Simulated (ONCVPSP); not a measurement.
# An ONCV potential for Cl, from input to tests

Task: generate the file, and judge it by its errors in other configurations, its logarithmic derivatives, its ghosts and its cutoff.

Program: ONCVPSP 4.0.1. Reference atom: PBEsol, scalar-relativistic, spherical and spin-unpolarised. All values are calculated.

## (1) The atom and the settings

The settings as typed:

```
element                 : chlorine (Cl, Z = 17)
type                    : optimised norm-conserving Vanderbilt (ONCV)
frozen core             : [Ne]
valence charge          : 7
reference configuration : 3s2 3p4 (charge +1)
partial waves           : 3s: rc 1.15 bohr, ncon 4, nbas 9, qcut 5.5 1/bohr, 2 projectors, debl 3.1 Ha; 3p: rc 1.10 bohr, ncon 3, nbas 7, qcut 7.7 1/bohr, 3 projectors, debl 1.4 Ha; d scattering state at 0.04 Ha: rc 1.15 bohr, ncon 3, nbas 7, qcut 7.8 1/bohr, 2 projectors, debl 3.4 Ha
local potential         : polynomial inside 0.95 bohr (lpopt 5, dvloc0 6 Ha)
core correction         : Teter function, fcfact 4.5, rcfact 1.05
```

The nodes and maxima of the atom's own shells, from an earlier all-electron run, set the scale for the radii.

All-electron outer shells of the reference configuration (PBEsol, scalar-relativistic, ld1.x):

```json
{"shell": "2s", "level (eV)": "-265.00", "outermost node (bohr)": "0.12", "outermost maximum (bohr)": "0.36"}
{"shell": "2p", "level (eV)": "-204.26", "outermost node (bohr)": "–", "outermost maximum (bohr)": "0.30"}
{"shell": "3s", "level (eV)": "-32.01", "outermost node (bohr)": "0.55", "outermost maximum (bohr)": "1.27"}
{"shell": "3p", "level (eV)": "-19.38", "outermost node (bohr)": "0.53", "outermost maximum (bohr)": "1.39"}
```

## (2) The generation run

Input file Cl.dat:

```
# ATOM AND REFERENCE CONFIGURATION
# atsym  z   nc   nv     iexc    psfile
  Cl 17.00    3    2  -116133      upf
#
#   n    l    f
    1    0    2.00
    2    0    2.00
    2    1    6.00
    3    0    2.00
    3    1    4.00
#
# PSEUDOPOTENTIAL AND OPTIMIZATION
# lmax
    2
#
#   l,   rc,      ep,       ncon, nbas, qcut
    0    1.15    0.00    4    9    5.50
    1    1.10    0.00    3    7    7.70
    2    1.15    0.04    3    7    7.80
#
# LOCAL POTENTIAL
# lloc, lpopt,  rc(5),   dvloc0
    4    5    0.95    6.00
#
# VANDERBILT-KLEINMAN-BYLANDER PROJECTORs
# l, nproj, debl
    0    2    3.10
    1    3    1.40
    2    2    3.40
#
# MODEL CORE CHARGE
# icmod, fcfact, rcfact
    3    4.50    1.05
#
# LOG DERIVATIVE ANALYSIS
# epsh1, epsh2, depsh
   -3.00    5.00    0.02
#
# OUTPUT GRID
# rlmax, drl
    6.00    0.01
#
# TEST CONFIGURATIONS
# ncnf
    4
# nvcnf
#   n    l    f
    2
    3    0    2.00
    3    1    5.00
#
    2
    3    0    2.00
    3    1    3.00
#
    2
    3    0    2.00
    3    1    2.00
#
    2
    3    0    2.00
    3    1    4.50
#
```

The run is started by

```
oncvpsp.x < Cl.dat > Cl.out
```

The output, Cl.out (without the consistency checks and plot data):

```text
ONCVPSP  (Optimized Norm-Conservinng Vanderbilt PSeudopotential)
scalar-relativistic version 4.0.1

#   n    l    f        energy (Ha)
    1    0    2.00    -1.0142460E+02
    2    0    2.00    -9.7385753E+00
    2    1    6.00    -7.5064165E+00
    3    0    2.00    -1.1762962E+00
    3    1    4.00    -7.1222314E-01

Reference configufation results
  iterations    21
  all-electron total energy (Ha)   -4.60232365D+02

Begin loop to  construct optimized pseudo wave functions
and semi-local pseudopoentials for all angular momenta

   Wellstate for l =  0  n =  5
     eigenvalue =   1.9237
     asymptotic potential =   2.4237
     half-point radius =  3.1033

Calculating optimized projector #   1

 for l=   0

    Fraction of norm inside rc  0.281220
    Optimizing pswf for qcut=   5.49 a_B^-1,  ecut=  15.05 Ha
    Residual kinetic energy error=  1.39D-03 Ha

    Energy error per electron        Cutoff
         Ha          eV             Ha
         0.01000     0.27211       11.31
         0.00100     0.02721       16.10
         0.00010     0.00272       48.13
         0.00001     0.00027      116.04

Calculating optimized projector #   2

 for l=   0

    Fraction of norm inside rc  0.060813
    Optimizing pswf for qcut=   5.49 a_B^-1,  ecut=  15.05 Ha
    Residual kinetic energy error=  3.62D-03 Ha

    Energy error per electron        Cutoff
         Ha          eV             Ha
         0.01000     0.27211       11.77
         0.00100     0.02721       79.24
         0.00010     0.00272      222.37
         0.00001     0.00027      252.29

   Wellstate for l =  1  n =  4
     eigenvalue =   0.6878
     asymptotic potential =   1.1878
     half-point radius =  2.8766

   Wellstate for l =  1  n =  5
     eigenvalue =   2.0878
     asymptotic potential =   2.5878
     half-point radius =  3.2058

Calculating optimized projector #   1

 for l=   1

    Fraction of norm inside rc  0.180124
    Optimizing pswf for qcut=   7.69 a_B^-1,  ecut=  29.58 Ha
    Residual kinetic energy error=  1.29D-04 Ha

    Energy error per electron        Cutoff
         Ha          eV             Ha
         0.01000     0.27211        5.48
         0.00100     0.02721       10.79
         0.00010     0.00272       48.28
         0.00001     0.00027      182.87

Calculating optimized projector #   2

 for l=   1

    Fraction of norm inside rc  0.088150
    Optimizing pswf for qcut=   7.69 a_B^-1,  ecut=  29.58 Ha
    Residual kinetic energy error=  2.23D-03 Ha

    Energy error per electron        Cutoff
         Ha          eV             Ha
         0.01000     0.27211        6.43
         0.00100     0.02721       43.90
         0.00010     0.00272      174.93
         0.00001     0.00027      301.76

Calculating optimized projector #   3

 for l=   1

    Fraction of norm inside rc  0.064834
    Optimizing pswf for qcut=   7.69 a_B^-1,  ecut=  29.58 Ha
    Residual kinetic energy error=  3.73D-03 Ha

    Energy error per electron        Cutoff
         Ha          eV             Ha
         0.01000     0.27211        7.63
         0.00100     0.02721      116.69
         0.00010     0.00272      283.70

   Wellstate for l =  2  n =  3
     eigenvalue =   0.0400
     asymptotic potential =   0.5400
     half-point radius =  2.5320

   Wellstate for l =  2  n =  5
     eigenvalue =   3.4400
     asymptotic potential =   3.9400
     half-point radius =  2.7361

Calculating optimized projector #   1

 for l=   2

    Fraction of norm inside rc  0.174200
    Optimizing pswf for qcut=   7.81 a_B^-1,  ecut=  30.52 Ha
    Residual kinetic energy error=  1.28D-03 Ha

    Energy error per electron        Cutoff
         Ha          eV             Ha
         0.01000     0.27211       22.31
         0.00100     0.02721       31.80
         0.00010     0.00272      133.87
         0.00001     0.00027      239.29

Calculating optimized projector #   2

 for l=   2

    Fraction of norm inside rc  0.097137
    Optimizing pswf for qcut=   7.81 a_B^-1,  ecut=  30.52 Ha
    Residual kinetic energy error=  8.16D-03 Ha

    Energy error per electron        Cutoff
         Ha          eV             Ha
         0.01000     0.27211       29.64
         0.00100     0.02721       45.33
         0.00010     0.00272      109.25
         0.00001     0.00027      169.87

Construct Vanderbilt / Kleinmman-Bylander projectors

B matrix Hermiticity error, ll=   0
   1   2   -1.8758E-04

  Orthonormal projector coefficients  1.4919E+01  2.8264E+00

B matrix Hermiticity error, ll=   1
   1   2    7.3690E-05
   1   3   -1.3926E-04
   2   3    5.3519E-05

  Orthonormal projector coefficients -9.7654E+01  3.5864E+01  1.4236E+00

B matrix Hermiticity error, ll=   2
   1   2   -1.4032E-04

  Orthonormal projector coefficients -8.6688E+00 -3.0752E+00

Model core correction analysis
  based on d2Exc/dn_idn_j

d2excae - all-electron derivatives

   -3.861903D-02   -3.370749D-02
   -3.370839D-02   -3.182246D-02

d2excps - pseudofunction derivatives with no core correction

   -4.142066D-02   -3.602275D-02
   -3.602390D-02   -3.356197D-02

rms 2nd derivative error    2.323633E-03

rmatch, rhocmatch    0.8296    2.9690

Teter function model core charge with specified parameters

d2excps - pseudofunction derivatives with core correction

   -4.034053D-02   -3.518401D-02
   -3.518527D-02   -3.291764D-02

rms 2nd derivative error    1.459818E-03

Pseudoatom total energy  -14.410414

Diagnostic tests using Vanderbilt-Kleinman-Bylander pseudopotentials
  1 or more projectors used as specified by nproj input data

   l    rcore       rmatch      e in        delta e   norm test  slope test

   0   1.1527921   1.1877934  -1.1762962  -0.0000057   1.0000535   1.0000037
   0   1.1527921   1.1877934   1.9237038   0.0000263   1.0002967   1.0002967

   1   1.1055163   1.1390821  -0.7122231  -0.0000577   0.9999107   1.0002204
   1   1.1055163   1.1390821   0.6877769   0.0007451   0.9998421   0.9998421
   1   1.1055163   1.1390821   2.0877769   0.0017068   0.9999895   0.9999895

   2   1.1527921   1.1877934   0.0400000  -0.0004256   1.0000534   1.0000534
   2   1.1527921   1.1877934   3.4400000  -0.0000623   1.0002118   1.0002118

 Testing for bound ghosts
   n   l    E NL Schr. Eq   E Basis Diag.   E Cutoff

   1   0       -1.176302       -1.159082    260.73

       1                       -6.231549    245.49  WARNING - GHOST(-)
   2   1       -0.712281       -0.654585    245.49

   3   2       -0.144705        0.046178    192.72

 Testing for highly-localized positive-energy ghosts
       l    <radius>/rc     E Basis Diag.   E Cutoff

       0        0.971556        8.850878    260.73  WARNING - GHOST(+)

       1        0.943966       91.634966    245.49  WARNING - GHOST(+)

       1        0.579396      138.379958    245.49  WARNING - GHOST(+)

Test configuration 0

   n   l     f        eae           eps        diff
   1   0  2.0000 -101.42459736
   2   0  2.0000   -9.73857525
   2   1  6.0000   -7.50641650
   3   0  2.0000   -1.17629622   -1.17630193   -5.71D-06
   3   1  4.0000   -0.71222314   -0.71228081   -5.77D-05

    Total energies and differences
      AE_ref= -4.60232365D+02  AE_tst= -4.60232365D+02  dif=  0.00D+00
      PS_ref= -1.44104136D+01  PS_tst= -1.44104136D+01  dif=  3.55D-15
      PSP excitation error= -3.55D-15

Test configuration 1

   n   l     f        eae           eps        diff
   1   0  2.0000 -100.94387123
   2   0  2.0000   -9.26784896
   2   1  6.0000   -7.03455371
   3   0  2.0000   -0.75771173   -0.75778652   -7.48D-05
   3   1  5.0000   -0.31463270   -0.31472902   -9.63D-05

    Total energies and differences
      AE_ref= -4.60232365D+02  AE_tst= -4.60740811D+02  dif= -5.08D-01
      PS_ref= -1.44104136D+01  PS_tst= -1.49190047D+01  dif= -5.09D-01
      PSP excitation error=  1.45D-04

Test configuration 2

   n   l     f        eae           eps        diff
   1   0  2.0000 -101.99702832
   2   0  2.0000  -10.29145545
   2   1  6.0000   -8.06143662
   3   0  2.0000   -1.64725619   -1.64671825    5.38D-04
   3   1  3.0000   -1.16248711   -1.16202269    4.64D-04

    Total energies and differences
      AE_ref= -4.60232365D+02  AE_tst= -4.59299011D+02  dif=  9.33D-01
      PS_ref= -1.44104136D+01  PS_tst= -1.34771337D+01  dif=  9.33D-01
      PSP excitation error=  7.41D-05

Test configuration 3

   n   l     f        eae           eps        diff
   1   0  2.0000 -102.65275710
   2   0  2.0000  -10.91661281
   2   1  6.0000   -8.68988166
   3   0  2.0000   -2.16031144   -2.15834879    1.96D-03
   3   1  2.0000   -1.65602073   -1.65410493    1.92D-03

    Total energies and differences
      AE_ref= -4.60232365D+02  AE_tst= -4.57893165D+02  dif=  2.34D+00
      PS_ref= -1.44104136D+01  PS_tst= -1.20722782D+01  dif=  2.34D+00
      PSP excitation error=  1.07D-03

Test configuration 4

   n   l     f        eae           eps        diff
   1   0  2.0000 -101.17198168
   2   0  2.0000   -9.49204870
   2   1  6.0000   -7.25920632
   3   0  2.0000   -0.95955501   -0.95963239   -7.74D-05
   3   1  4.5000   -0.50602848   -0.50614181   -1.13D-04

    Total energies and differences
      AE_ref= -4.60232365D+02  AE_tst= -4.60536328D+02  dif= -3.04D-01
      PS_ref= -1.44104136D+01  PS_tst= -1.47144482D+01  dif= -3.04D-01
      PSP excitation error=  7.21D-05
```

Run time: 4.4 s. Hardware: 1 thread of AMD EPYC 9R14, shared host.

All-electron and pseudo partial waves u(r) = r·R(r), from the program's wave files:

```csv
r (bohr),3p AE,3p PS
0.057,-0.0963,0.0035
0.115,-0.2438,0.0140
0.172,-0.3453,0.0312
0.230,-0.3861,0.0555
0.288,-0.3704,0.0865
0.345,-0.3139,0.1227
0.402,-0.2302,0.1638
0.460,-0.1285,0.2098
0.518,-0.0192,0.2592
0.575,0.0894,0.3107
0.632,0.1947,0.3643
0.690,0.2953,0.4200
0.747,0.3861,0.4743
0.805,0.4692,0.5276
0.862,0.5415,0.5768
0.920,0.6054,0.6233
0.977,0.6588,0.6656
1.035,0.7039,0.7052
1.092,0.7397,0.7398
1.150,0.7681,0.7682
1.208,0.7892,0.7892
1.265,0.8033,0.8034
1.322,0.8117,0.8117
1.380,0.8150,0.8150
1.438,0.8135,0.8136
1.495,0.8082,0.8083
```

Densities times 4π (e/bohr³); a dash where the program caps the true core:

```csv
r (bohr),pseudo valence,true core,model core
0.057,0.1439,–,13.18
0.172,0.3045,–,11.81
0.288,0.6279,–,9.422
0.402,1.081,–,6.715
0.518,1.628,–,4.186
0.632,2.186,–,2.29
0.747,2.684,6.082,1.062
0.862,3.019,2.242,0.4047
0.977,3.151,0.8236,0.1191
1.092,3.087,0.3027,0.02368
1.208,2.818,0.1102,0.001975
1.322,2.437,0.04103,1.851e-05
1.438,2.023,0.01504,0.0002792
```

## (3) Transferability, from the output's test configurations

Excitation and ionisation energies from 3s2 3p4, with the error of the potential.

| valence configuration | charge | ΔE all-electron (eV) | error AE − PS (meV) |
| --- | --- | --- | --- |
| 3s2 3p5 | 0 | -13.836 | +3.9 |
| 3s2 3p3 | +2 | 25.398 | +2.0 |
| 3s2 3p2 | +3 | 63.653 | +29 |
| 3s2 3p4.5 | +0.5 | -8.271 | +2.0 |

## (4) Scattering by logarithmic derivatives

Taken from the files of the generation run. The phase is arctan(r·R′/R) of the radial function R, unwrapped, with energies in Ha. A pole is an energy at which the radial function vanishes at the test radius. The pseudo phase is shifted by a multiple of π to meet the all-electron one at the reference energy. Levels narrower than the energy grid can be missing from the poles. The last column is the largest difference on the grid between −0.5 and +0.5 Ha.

```tsv
channel	radius (bohr)	reference (Ha)	poles AE	poles PS	window around the reference with phases within 0.05 rad (Ha)	largest difference near zero (rad)
s	1.17	-1.18	none	4.96	the whole range	0.000
p	1.12	-0.71	none	none	the whole range	0.000
d	1.17	0.04	4.34	4.34	the whole range	0.000
```

Phases (rad) along the scan:

| E (Ha) | d AE | d PS | s AE | s PS |
| --- | --- | --- | --- | --- |
| -2.98 | 1.006 | 1.006 | 0.573 | 0.568 |
| -2.54 | 0.934 | 0.934 | 0.349 | 0.346 |
| -2.10 | 0.839 | 0.839 | 0.062 | 0.061 |
| -1.66 | 0.706 | 0.706 | -0.258 | -0.258 |
| -1.22 | 0.517 | 0.517 | -0.555 | -0.555 |
| -0.78 | 0.251 | 0.250 | -0.792 | -0.792 |
| -0.34 | -0.094 | -0.095 | -0.968 | -0.968 |
| 0.10 | -0.458 | -0.458 | -1.097 | -1.097 |
| 0.54 | -0.762 | -0.763 | -1.192 | -1.193 |
| 0.98 | -0.984 | -0.984 | -1.266 | -1.266 |
| 1.42 | -1.141 | -1.141 | -1.324 | -1.324 |
| 1.86 | -1.254 | -1.254 | -1.371 | -1.371 |
| 2.30 | -1.339 | -1.339 | -1.411 | -1.411 |
| 2.74 | -1.405 | -1.405 | -1.444 | -1.444 |
| 3.18 | -1.459 | -1.459 | -1.473 | -1.473 |
| 3.62 | -1.506 | -1.506 | -1.498 | -1.500 |
| 4.06 | -1.547 | -1.547 | -1.521 | -1.524 |
| 4.50 | -1.585 | -1.585 | -1.543 | -1.547 |
| 4.94 | -1.621 | -1.621 | -1.562 | -1.570 |

## (5) Plane-wave cutoff and ghosts

Read off the output, the cutoffs (Ha) at which the residual kinetic energy of the hardest occupied pseudo-wave falls to 1 and 0.1 mHa per electron: 16 Ha and 48 Ha.

The program's own ghost test: GHOST(-) flagged for p at -169.6 eV; GHOST(+) flagged for s at 240.8 eV, p at 2493.5 eV, p at 3765.5 eV.

Cutoff (Ha) at which the first wave of each channel reaches a given error (Ha per electron):

```csv
error,s,p,d
1.0e-02,11.3,5.5,22.3
3.2e-03,13.4,6.9,26.8
1.0e-03,16.1,10.8,31.8
3.2e-04,26.7,16.5,78.4
1.0e-04,48.1,48.3,133.9
3.2e-05,79.7,129.8,173.7
1.0e-05,116.0,182.9,239.3
```

## (6) Outcome

| quantity | value |
| --- | --- |
| cutoffs for 1 and 0.1 mHa per electron, occupied waves | 16 Ha and 48 Ha |
| bound ghosts | p at -169.57 eV |
| GHOST(+) flags | s at 241 eV, p at 2494 eV, p at 3766 eV |
| largest test error (AE − PS) | +29 meV, for 3s2 3p2 |
| largest phase difference near zero energy, channels read | 0.000 rad |
| rms error of d²Exc/dn², without and with the model core | 2.32 and 1.46 mHa |

**Reading.** A bound ghost (p) makes it unfit for use: electrons can fall into a state that the atom doesn't have. The worst unpolarised test, 3s2 3p2, is off by 29 meV on 63.7 eV; by total energies transferability rates as fair. That test lies far up in energy; among those under 40 eV, nearer to bonding, the largest error is 3.9 meV. By its cutoff, 16 Ha for the looser tolerance, it is soft on the atom at that tolerance. The tighter tolerance needs 48 Ha, and converged work needs a cutoff nearer that. At the looser tolerance the 3s wave is the slowest; 3p needs 11 Ha. That counts occupied waves only; other projectors can need more. Near zero energy the phases of the channels with partial waves agree within 0.001 rad. The program also flags highly localised states, GHOST(+) (s, p). These are tests on the free atom; a crystal test is still owed.
